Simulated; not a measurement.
# ErB: from a guess to a relaxed structure, part 2 of 2

Where does this trial cell of ErB go when cell and atoms are let free?

DFT PBE, scalar-relativistic, plane waves, PAW; 4f electrons in the core of a trivalent norm-conserving potential.

## Step 4: Full relaxation

The end of the coarse run is made exact in the group found at a tolerance of 0.06 Å and reduced to its primitive cell.

File input.yaml:

```yaml
crystal:
  lattice:
    - [0.0, 2.633812428, 2.633812428]
    - [2.633812428, 0.0, 2.633812428]
    - [2.633812428, 2.633812428, 0.0]
  atoms:
    - { symbol: Er, position: [0.5, 0.5, 0.5] }
    - { symbol: B, position: [0.0, 0.0, 0.0] }
basis:
  ecutwfc: 770
kpoints:
  mp_grid: { grid: [18, 18, 18] }
hamiltonian:
  xc: pbe
  pseudopotentials:
    kind: paw
    paw: { Er: "pseudopotentials/pbe/nc/lanthanide_3plus/Er.nc.paw" }
scf:
  occupations: { method: gaussian, width: 0.1 }
output:
  forces: true
  stress: true
  eigenvalues: true
  write_density: true
  write_potential: true
  elf: true
  volumetric_format: npy
relax:
  adjacent_minimum: "off"
  f_tol: 0.01
  max_steps: 80
  cell: { stress_tol: 0.05 }
```

On the command line:

```console
dft run input.yaml --threads 1 --pin off --max-ram 2560MiB --backend cpu --events-out ev --progress --plain --runs-dir out
```

Log, cut to the lines that bear on the results:

```text
Warning: RAYON_NUM_THREADS=1 ignored (pool sized by the plan → 1); use --threads N
Er: read from a norm-conserving record beside PAW files; such a site has no one-centre terms, and under a hybrid no exact exchange with its core (scaled_semilocal), whatever hamiltonian.pseudopotentials.frozen_core_exchange says
[...]
Pseudopotentials: kind: paw
Pseudopotential: Er, nc, valence charge 11, recommended cutoff 761.918815 eV (normal), <dir>
Pseudopotential: B, paw, valence charge 3, recommended cutoff 420 eV (normal), B.paw
Functional definition: PBE
[...]
Crystal: 2 atoms, lattice volume = 36.541 Å³
Basis set: ecut = 770 eV, 1807 PW (Γ), exchange–correlation on 72×72×72 points (8 copies of the dense FFT grid, shifted against one another)
Bands: 11, of which v1, the nominal top of the filled ones, is band 7 counted from 1 (6 counted from 0)
Symmetry: 48 space group operations
[...]
  atom   2  B     -0.00000000     0.00000000    -0.00000000
[...]
--- Stress (GPa, compression-positive) ---
       -0.000444      -0.000000       0.000000
       -0.000000      -0.000444      -0.000000
       -0.000000      -0.000000      -0.000444
  P = ⅓ Tr σ = -0.0004 GPa (-0.004 kbar)
--- Band table (eV; the first three rows and the last of 195) ---
  k-point 0: bands = ["-39.9908", "-13.7199", "-13.7199", "-13.7199", "1.5790", "12.1614", "12.1614", "12.1614", "12.2195", "12.2195", "12.2195"]
[...]
--- Relaxed structure (3 steps of the walk, 2 accepted, 1 SCFs on fresh bases) ---
  F+E_penalty+E_count = -1383.73385152 eV   max|allowed force component| = 1.017e-29 eV/Å   (the final SCF, on the basis selected at the relaxed cell)
  cell:  # Å, volume = 36.4960 Å³
    - [-2.0381488131582358e-34, 2.632722781430553, 2.632722781430553]
    - [2.632722781430553, 1.464919459457482e-34, 2.632722781430553]
    - [2.632722781430553, 2.632722781430553, 4.4584505287836404e-35]
  atoms:
    - { symbol: Er, position: [0.5, 0.5, 0.5] }
    - { symbol: B, position: [5.368912003451058e-47, -5.230359435620063e-47, -5.85384599085954e-47] }
```

Wall time 40 s (1 thread of Arm Neoverse V2, shared host); peak memory 0.47 GiB.

Relaxation path:

```
step  energy from step 1 (eV/cell)  largest force component (eV/Å)  pressure (GPa)  volume (Å³)
   1                        0.0000                          0.0000           -0.11        36.54
   2                        0.0000                          0.0000            0.16        36.43
   3                        0.0000                          0.0000            0.00        36.50
   4                        0.0000                          0.0000            0.00        36.50
```

Step 1 is the start. Step 4 repeats the geometry before it on a plane-wave basis chosen anew for that cell, so its energy need not be comparable with the rows above. Step 2 was tried and not accepted.

Lengths and angles in the start's conventional setting:

|  | before | after | change |
| --- | --- | --- | --- |
| a (Å) | 5.268 | 5.265 | 0.0 % |
| b (Å) | 5.268 | 5.265 | 0.0 % |
| c (Å) | 5.268 | 5.265 | 0.0 % |
| volume (Å³/atom) | 18.27 | 18.25 | -0.1 % |
| shortest distance (Å) | 2.634 | 2.633 | 0.0 % |
| space group (0.01 Å) | Fm-3m | Fm-3m | same |

Forces and stress were held to the start's 48 operations: a distortion of lower symmetry was not tested.

Axes a, b and c in the maps are those of this run's conventional cell (a, b, c = 5.265, 5.265, 5.265 Å).

Density in a lattice plane of the grid's cell (edges 5.27 and 5.27 Å, at 0.000 of the third edge), which holds Er and B.

Ten even steps from '0' (0.11 e/Å³) to '9' (3.11 e/Å³):
```
111100002698689620000111
111100001379997310000111
110000000124442100000001
000000000001110000000000
000000000000000000000000
110000000000000000000001
442100000001110000000124
997310000111111100001379
689620000111111100002698
259831000111011100013895
689620000111111100002698
997310000111111100001379
442100000001110000000124
110000000000000000000001
000000000000000000000000
000000000001110000000000
110000000124442100000001
111100001379997310000111
111100002698689620000111
011100013895259831000111
```
Columns run along the first of these edges and rows up along the second, over one cell in 24 and 20 even steps from the bottom left corner. Atoms in the plane (fractional): Er at (0.00, 0.50), Er at (0.50, 0.00), B at (0.00, 0.00), B at (0.50, 0.50).

ELF in the same plane.

Ten even steps from '0' (0.01) to '9' (0.85):
```
125886226995359962268852
668985214899999841258986
899875211479997411257899
776654210123432101245667
222222222222222222222222
432101245667776654210123
997411257899899875211479
999841258986668985214899
359962268852125886226995
028973268840004886237982
359962268852125886226995
999841258986668985214899
997411257899899875211479
432101245667776654210123
222222222222222222222222
776654210123432101245667
899875211479997411257899
668985214899999841258986
125886226995359962268852
004886237982028973268840
```
Columns run along the first of these edges and rows up along the second, over one cell in 24 and 20 even steps from the bottom left corner. Atoms in the plane (fractional): Er at (0.00, 0.50), Er at (0.50, 0.00), B at (0.00, 0.00), B at (0.50, 0.50).

Both are smooth fields of the valence electrons: close to the nuclei they are not physical.

Maxima of ELF outside the ion cores: 0.80 in the shell around B, 0.9 Å from B.

## Step 5: Results

What follows sums up all 2 parts. Changes of volume or cell count from the first structure of part 1.

| quantity | value |
| --- | --- |
| symmetry at the end (tolerance 0.05 Å) | space group Fm-3m (No. 225) |
| conventional cell | a = 5.265 Å, b = 5.265 Å, c = 5.265 Å, α = 90.00°, β = 90.00°, γ = 90.00° |
| volume | 18.25 Å³/atom |
| energy over the elements | +0.29 eV/atom |
| gap on the mesh | none (metal) |

The space group Fm-3m (No. 225) is kept, and the volume per atom grows by 20.0 % from the first guess. The formation energy is positive, so the separate elements lie lower. No finished test with a distortion of lower symmetry is shown, so the end may be a saddle point. The runs treat Er without spin-orbit coupling. The lanthanide's 4f electrons sit in the core of its potential, so it is trivalent by construction and shows no f bands or moments.

